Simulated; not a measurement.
# Mg2CdAuC6N6: from a guess to a relaxed structure, part 3 of 4

Aim: relax a trial structure of Mg2CdAuC6N6 and see where it ends.

DFT PBE, scalar-relativistic, plane waves, PAW. The steps go on from the part before.

### 5 Spin check on a coarse mesh

File input.yaml:

```yaml
crystal:
  lattice:
    - [0.0, 5.8101664406, 5.8101664406]
    - [5.8101664406, 0.0, 5.8101664406]
    - [5.8101664406, 5.8101664406, 0.0]
  atoms:
    - { symbol: Mg, position: [0.25, 0.25, 0.25] }
    - { symbol: Mg, position: [0.75, 0.75, 0.75] }
    - { symbol: Cd, position: [0.0, 0.0, 0.0] }
    - { symbol: C, position: [0.7936107324, 0.2063892676, 0.2063892676] }
    - { symbol: C, position: [0.2063892676, 0.7936107324, 0.2063892676] }
    - { symbol: C, position: [0.2063892676, 0.2063892676, 0.7936107324] }
    - { symbol: C, position: [0.2063892676, 0.7936107324, 0.7936107324] }
    - { symbol: C, position: [0.7936107324, 0.2063892676, 0.7936107324] }
    - { symbol: C, position: [0.7936107324, 0.7936107324, 0.2063892676] }
    - { symbol: Au, position: [0.5, 0.5, 0.5], spin: 1.0 }
    - { symbol: "N", position: [0.692759912, 0.307240088, 0.307240088] }
    - { symbol: "N", position: [0.307240088, 0.692759912, 0.307240088] }
    - { symbol: "N", position: [0.307240088, 0.307240088, 0.692759912] }
    - { symbol: "N", position: [0.307240088, 0.692759912, 0.692759912] }
    - { symbol: "N", position: [0.692759912, 0.307240088, 0.692759912] }
    - { symbol: "N", position: [0.692759912, 0.692759912, 0.307240088] }
basis:
  ecutwfc: 420
kpoints:
  mp_grid: { grid: [4, 4, 4] }
hamiltonian:
  xc: pbe
scf:
  occupations: { method: gaussian, width: 0.1 }
  lower_state_search: "off"
output:
  forces: true
  stress: true
  eigenvalues: true
  populations: true
magnetization:
  spin_polarized: true
```

Started as:

```
> dft run input.yaml --threads 1 --pin off --max-ram 2560MiB --backend cpu --events-out ev --progress --plain --runs-dir out
```

Standard output:

```text
[... 66 lines left out ...]
SCF 1 converged in 27 iterations: F = -29046.580810 eV  dr2 = 1.40e-8
SCF converged after 27 iterations
Magnetization: 2.9999 μB (58.0000 up, 55.0000 down)
Absolute magnetization: 3.1222 μB (∫|ρ↑−ρ↓|, with the PAW one-centre terms)
Spin contamination: 0.0036 ħ² per cell (⟨S²⟩ above its minimum at these occupations)
Per-site moments (μB) at R_I (Å): [(0.5311044147052127, 1.7075623774667956), (0.5311044147052121, 1.7075623774667956), (0.02093718668247152, 0.9893036969553647), (0.01238182135793155, 0.483417043060923), (0.012381821357931498, 0.483417043060923), (0.012381821357931568, 0.483417043060923), (0.012381821357931535, 0.483417043060923), (0.012381821357931555, 0.483417043060923), (0.012381821357931557, 0.483417043060923), (0.7533499622779992, 0.9239729167312124), (0.05666629166271636, 0.483417043060923), (0.05666629166271636, 0.483417043060923), (0.05666629166271639, 0.483417043060923), (0.05666629166271634, 0.483417043060923), (0.05666629166271636, 0.483417043060923), (0.05666629166271631, 0.483417043060923)]
Free energy (F): -29046.580810 eV
Harris-Foulkes:  -29046.580810 eV  (|F-HF|=1.04e-8)
Internal energy: -29046.530658 eV  (E = F + TS)
E sigma→0 (E₀):  -29046.555734 eV
Entropy (-TS):   -0.050152 eV (-3.135 meV/atom)
Fermi energy:    1.451187 eV
--- Per-component energies (eV) ---
  E_band       = -2327.772880
  E_kinetic    = 2520.520561
  E_local      = -16864.158805  (includes V_loc(G=0)·N_el)
  E_nonlocal   = 761.644624
  E_hartree    = 6858.535080
  E_xc         = -1080.843969
  E_vxc        = -1344.164234  (∫ρ·V_xc dr)
  E_paw        = -15736.921133  (= ΣΔE_a)
  E_vpaw       = -1118.676883  (= ΣTr[D̂ρ^β])
  E_aug_tail   = 0.001985  (compensation charges beyond the density's cutoff)
  E_ewald      = -5505.309000
  E_smearing   = -0.050152  (= −TS)
  E_closure    = 0.000000  (closes the sum)
  Σ components = -29046.580810   (vs F -29046.580810, Δ=0.00e0)
--- Forces (eV/Å), atoms counted from 1 ---
  atom   1  Mg     0.00000000     0.00000000     0.00000000
  atom   2  Mg     0.00000000    -0.00000000     0.00000000
  atom   3  Cd    -0.00000000     0.00000000    -0.00000000
  atom   4  C      0.12076262    -0.00000000     0.00000000
  atom   5  C      0.00000000     0.12076262    -0.00000000
  atom   6  C      0.00000000     0.00000000     0.12076262
  atom   7  C     -0.12076262     0.00000000    -0.00000000
  atom   8  C     -0.00000000    -0.12076262     0.00000000
  atom   9  C      0.00000000    -0.00000000    -0.12076262
  atom  10  Au     0.00000000    -0.00000000     0.00000000
  atom  11  N     -0.07684909    -0.00000000     0.00000000
  atom  12  N     -0.00000000    -0.07684909     0.00000000
  atom  13  N      0.00000000    -0.00000000    -0.07684909
  atom  14  N      0.07684909     0.00000000     0.00000000
  atom  15  N     -0.00000000     0.07684909     0.00000000
  atom  16  N      0.00000000     0.00000000     0.07684909
  max |Σ_I F_I| component: 3.99e-17 eV/Å
--- Stress (GPa, compression-positive) ---
        0.106237      -0.000000      -0.000000
        0.000000       0.106237       0.000000
        0.000000       0.000000       0.106237
  P = ⅓ Tr σ = 0.1062 GPa (1.062 kbar)
--- Band table (eV; the first three rows and the last of 16) ---
  k-point 0 ↑: bands = ["-104.6676", "-99.5943", "-75.6859", "-75.6859", "-60.6751", "-60.6751", "-60.6751", "-56.1434", "-56.1434", "-56.1434", "-42.4520", "-42.4520", "-42.4520", "-42.4520", "-42.4520", "-42.4520", "-16.2832", "-16.1497", "-16.1497", "-16.1497", "-16.1356", "-16.1356", "-7.1669", "-6.6950", "-6.6950", "-5.9527", "-5.9527", "-5.6142", "-5.6142", "-5.6142", "-5.3084", "-5.3084", "-5.3084", "-4.5105", "-3.6485", "-3.6485", "-3.6485", "-2.3757", "-2.3757", "-2.3757", "-2.1776", "-2.1776", "-2.1776", "-2.0929", "-2.0929", "-2.0929", "-1.8756", "-1.8756", "-1.8756", "-1.6829", "-1.6829", "-1.6829", "-0.9296", "-0.9296", "0.3715", "0.6882", "1.1965", "1.1965", "4.4509", "4.4509", "4.4509", "5.0133", "5.0133", "5.0133", "5.6210", "5.6210", "5.6210", "5.6808", "5.6808", "5.6808", "6.2411", "6.2804", "6.2804"]
  k-point 1 ↑: bands = ["-104.6676", "-99.5943", "-75.6859", "-75.6859", "-60.6751", "-60.6751", "-60.6751", "-56.1434", "-56.1434", "-56.1433", "-42.4520", "-42.4520", "-42.4520", "-42.4520", "-42.4520", "-42.4520", "-16.2756", "-16.1578", "-16.1477", "-16.1477", "-16.1375", "-16.1375", "-7.0979", "-6.6328", "-6.6328", "-6.1562", "-6.1562", "-5.6348", "-5.6127", "-5.6127", "-5.6046", "-5.0748", "-5.0748", "-4.1332", "-3.6604", "-3.6403", "-3.6403", "-2.5936", "-2.5936", "-2.4183", "-2.3237", "-2.2969", "-2.2969", "-2.1855", "-2.1855", "-2.1420", "-1.9158", "-1.8652", "-1.8652", "-1.6082", "-1.6082", "-1.5783", "-0.5247", "-0.5247", "0.5080", "0.7361", "1.0340", "1.0340", "4.4613", "4.4808", "4.4808", "4.7032", "4.9020", "4.9020", "5.4068", "5.5835", "5.5835", "5.6796", "5.7726", "5.7726", "6.2451", "6.2451", "6.4037"]
  k-point 2 ↑: bands = ["-104.6676", "-99.5943", "-75.6859", "-75.6859", "-60.6751", "-60.6751", "-60.6751", "-56.1434", "-56.1434", "-56.1434", "-42.4520", "-42.4520", "-42.4520", "-42.4520", "-42.4520", "-42.4520", "-16.2668", "-16.1670", "-16.1440", "-16.1440", "-16.1412", "-16.1412", "-7.0134", "-6.4914", "-6.4914", "-6.3913", "-6.3913", "-5.8677", "-5.6111", "-5.6111", "-5.6108", "-4.8701", "-4.8701", "-3.7845", "-3.6891", "-3.6357", "-3.6357", "-2.8607", "-2.8607", "-2.6219", "-2.3957", "-2.3612", "-2.3612", "-2.1568", "-2.1568", "-2.0842", "-1.9781", "-1.9060", "-1.9060", "-1.5547", "-1.5547", "-1.5168", "-0.1070", "-0.1070", "0.7066", "0.7276", "0.7883", "0.7883", "4.4136", "4.5010", "4.5542", "4.5542", "4.7326", "4.7326", "5.2152", "5.5597", "5.5597", "5.6647", "5.9442", "5.9442", "6.2866", "6.2866", "6.6054"]
  k-point 7 ↓: bands = ["-104.1661", "-99.5748", "-75.5895", "-75.5895", "-60.6561", "-60.6561", "-60.6561", "-55.5427", "-55.5427", "-55.5427", "-42.3504", "-42.3504", "-42.3504", "-42.3504", "-42.3504", "-42.3504", "-16.1409", "-16.0412", "-16.0301", "-16.0301", "-16.0182", "-16.0161", "-6.8976", "-6.4248", "-6.2470", "-6.1468", "-5.8028", "-5.6022", "-5.6022", "-5.6000", "-5.0476", "-5.0476", "-5.0257", "-3.9819", "-3.4476", "-3.4476", "-3.3831", "-2.7738", "-2.6864", "-2.6864", "-2.1987", "-2.1804", "-2.1804", "-2.0332", "-1.9447", "-1.9447", "-1.9235", "-1.5718", "-1.5718", "-1.3352", "-1.3352", "-1.2772", "-0.4396", "-0.2466", "1.5034", "1.5585", "1.5585", "1.5996", "4.7467", "4.7994", "5.0664", "5.0664", "5.2734", "5.4071", "5.4071", "5.8544", "5.9290", "5.9360", "6.0583", "6.0583", "6.2751", "6.2751", "6.3630"]
--- Löwdin populations: 16 sites ---
  site symbol       q [e]    m [muB]
     0     Mg      9.3060     0.6735
     1     Mg      9.3060     0.6735
     2     Cd     18.5592     0.0134
     3      C      4.2434     0.0122
     4      C      4.2434     0.0122
     5      C      4.2434     0.0122
     6      C      4.2434     0.0122
     7      C      4.2434     0.0122
     8      C      4.2434     0.0122
     9     Au     17.7575     0.7040
    10      N      5.2927     0.1331
    11      N      5.2927     0.1331
    12      N      5.2927     0.1331
    13      N      5.2927     0.1331
    14      N      5.2927     0.1331
    15      N      5.2927     0.1331
  spilling = 0.007565 (of n_electrons = 113.000000)
```

It took 59 s on 1 thread of AMD EPYC 7R43 (Zen 3), shared host; peak memory 0.98 GiB.

By site:

```csv
atom,moment in the atom's sphere (μB),Löwdin electrons
Mg1,0.53,9.31
Mg2,0.53,9.31
Cd3,0.02,18.56
C4,0.01,4.24
C5,0.01,4.24
C6,0.01,4.24
C7,0.01,4.24
C8,0.01,4.24
C9,0.01,4.24
Au10,0.75,17.76
N11,0.06,5.29
N12,0.06,5.29
N13,0.06,5.29
N14,0.06,5.29
N15,0.06,5.29
N16,0.06,5.29
```

The Löwdin counts miss 0.85 of the 113 electrons, which the atomic orbitals do not span, so they are no charges.

The same cell is solved with trial moments on Au. The largest site moment that stays is 0.75 μB and the cell's total 3.00 μB. The workflow keeps spin only above 0.25 μB on a site, so spin is kept from here on.

[end of part 3 of 4]
